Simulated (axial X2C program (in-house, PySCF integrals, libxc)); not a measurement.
**A two-component session on AtGe: EOM-IP-CCSD levels**

Aim: EOM-IP-CCSD levels of AtGe, with spin–orbit coupling in the Hamiltonian from the start.

The runs use an in-house X2C program for linear molecules on PySCF integrals; two-component X2C with atomic mean-field terms, At dyall-acv3z, Ge dyall-acv3z.

All values are calculated.

**1. The job**

File task.json:

```json
{
 "zs": [
  85,
  32
 ],
 "q": 0,
 "bas": [
  "dyall-acv3z",
  "dyall-acv3z"
 ],
 "r0": 2.68,
 "eom": "ip",
 "rq": -1,
 "thr": -1.0,
 "nmax": 95,
 "grid": [
  1,
  0.96,
  1.045,
  0.92,
  1.09,
  1.15
 ]
}
```

Keys: zs atomic numbers; q charge; bas basis sets; r0 starting distance in Å; eom kind of EOM run; thr threshold in hartree for freezing inner shells (an s shell follows its p shell); nmax most natural virtual spinors; grid distances as factors.

On the command line:

```sh
$ python soeom.py task.json out
```

Nuclei are Gaussian, cores are contracted, and the Gaunt term is on.

**2. EOM-IP-CCSD at 2.861 Å**

Reference: the closed shell AtGe⁻; 12 electrons correlated, 94 virtual spinors; roots sought by Ω: 1/2: 4, 3/2: 3, 5/2: 1.

Output:

```text
two-component X2C + atomic mean field  HF
basis functions 288  fitting functions 1594  grid points 5803
iter        total energy     max residual
   1     -24974.868335528     1.16e+00
   2     -24974.916087699     1.26e-02
   3     -24974.917362282     3.49e-02
   4     -24974.917696130     6.23e-03
   5     -24974.917730274     1.44e-03
   6     -24974.917735640     9.99e-04
   7     -24974.917736442     1.26e-04
   8     -24974.917736799     2.04e-04
   9     -24974.917737041     1.49e-04
  10     -24974.917737129     4.36e-05
  11     -24974.917737159     1.50e-05
  12     -24974.917737161     7.84e-06
  13     -24974.917737161     9.88e-07
converged
one-electron -35156.75700377  Coulomb 10196.04152158  exact exchange -493.60773511  xc functional 0.00000000  nuclear repulsion 503.09752314  atomic mean-field constant -23.69204300
correlated 12  virtual 332  natural virtual 94  E(MP2) -0.219694942  MP2 remainder -0.011967952
iter   CCSD correlation   residual
   1     -0.226687335   1.52e-01
   2     -0.235438740   8.33e-02
   3     -0.237825046   5.58e-02
   4     -0.239128890   3.98e-02
   5     -0.239968032   1.98e-02
   6     -0.240117947   7.59e-03
   7     -0.240174078   2.55e-03
   8     -0.240193710   9.14e-04
   9     -0.240188988   3.79e-04
  10     -0.240190938   1.71e-04
  11     -0.240189779   8.76e-05
  12     -0.240190372   5.59e-05
  13     -0.240190271   3.47e-05
  14     -0.240190276   1.76e-05
(T) -0.013441656  T1 0.0197  D1 0.0314  max T2 0.300
EOM-IP-CCSD roots
2*Omega      energy/Eh   energy/eV  one-particle weight
    1       0.05590674      1.5213      0.926
    1       0.14570802      3.9649      0.917
    1       0.21193016      5.7669      0.007
    1       0.22142574      6.0253      0.065
    3       0.11777076      3.2047      0.071
    3       0.14340694      3.9023      0.718
    3       0.20793606      5.6582      0.001
    5       0.21333143      5.8050      0.000
```

T1 in the output is the amplitude norm over the root of the electron number; divide by √2 for the Lee–Taylor value.

```csv
Ω,vertical IE (eV),above lowest (cm⁻¹),spinor,weight
1/2,1.521,0,"84% Ge pπ, 7% At dπ",0.93
3/2,3.902,19200,86% At pπ,0.72
1/2,3.965,19710,"41% At pσ, 25% At pπ, 19% Ge pσ",0.92
```

Wall time 8 s (1 thread of Arm Neoverse V2, shared host); peak memory 0.85 GiB.

**3. EOM-IP-CCSD at 2.747 Å**

```csv
Ω,vertical IE (eV),above lowest (cm⁻¹),spinor,weight
1/2,1.357,0,"81% Ge pπ, 8% At dπ",0.93
3/2,4.013,21420,84% At pπ,0.80
1/2,4.037,21610,"38% At pσ, 22% At pπ, 21% Ge pσ",0.91
```

Wall time 12 s (1 thread of Arm Neoverse V2, shared host); peak memory 0.93 GiB.

**4. EOM-IP-CCSD at 2.990 Å**

```csv
Ω,vertical IE (eV),above lowest (cm⁻¹),spinor,weight
1/2,1.704,0,87% Ge pπ,0.92
1/2,3.867,17450,"43% At pσ, 27% At pπ, 17% Ge pσ",0.92
```

Run time: 14 s. Hardware: 1 thread of Arm Neoverse V2, shared host; peak memory 0.96 GiB.

**5. EOM-IP-CCSD at 2.632 Å**

```csv
Ω,vertical IE (eV),above lowest (cm⁻¹),spinor,weight
1/2,1.192,0,"78% Ge pπ, 10% At dπ",0.93
1/2,4.085,23340,"35% At pσ, 24% Ge pσ, 19% At pπ",0.91
3/2,4.146,23820,"82% At pπ, 7% Ge pπ, 7% Ge dπ",0.84
```

Run time: 13 s. Hardware: 1 thread of Arm Neoverse V2, shared host; peak memory 0.96 GiB.

**6. EOM-IP-CCSD at 3.119 Å**

```csv
Ω,vertical IE (eV),above lowest (cm⁻¹),spinor,weight
1/2,1.884,0,89% Ge pπ,0.92
1/2,3.761,15140,"46% At pσ, 28% At pπ, 15% Ge pσ",0.92
```

It took 12 s on 1 thread of Arm Neoverse V2, shared host; peak memory 0.96 GiB.

**7. EOM-IP-CCSD at 3.290 Å**

```csv
Ω,vertical IE (eV),above lowest (cm⁻¹),spinor,weight
1/2,2.119,0,90% Ge pπ,0.91
3/2,3.358,9990,92% At pπ,0.68
1/2,3.619,12090,"48% At pσ, 29% At pπ, 13% Ge pσ",0.92
```

It took 13 s on 1 thread of Arm Neoverse V2, shared host; peak memory 0.96 GiB.

**8. Curves of the states**

Energies in eV from the lowest point of the lowest state; states are followed by energy order within each Ω.

```csv
R (Å),(1)Ω=1/2,(2)Ω=1/2
2.632,0.0000,2.8936
2.747,0.0509,2.7304
2.861,0.1818,2.6254
2.990,0.3885,2.5519
3.119,0.6319,2.5091
3.290,0.9824,2.4818
```

**9. What came out**

| quantity | value |
| --- | --- |
| lowest root at 2.861 Å | Ω = 1/2, 1.521 eV |
| next root led by one particle | Ω = 3/2, about 19200 cm⁻¹ higher |
| T1 of the reference | 0.014 |

Removing an electron from the reference determinant of AtGe⁻ costs 1.52 eV and empties a spinor of 84% Ge pπ, 7% At dπ. The closed-shell reference lies 0.54 eV above the lowest determinant found, so these energies count from an excited configuration. Errors of 0.1 to 0.3 eV are usual at this size, and roots led by higher excitations are left out, so the list is incomplete, and low states of that kind can be missing. T1 or the largest double amplitude of the reference is raised, which lowers the reliability.
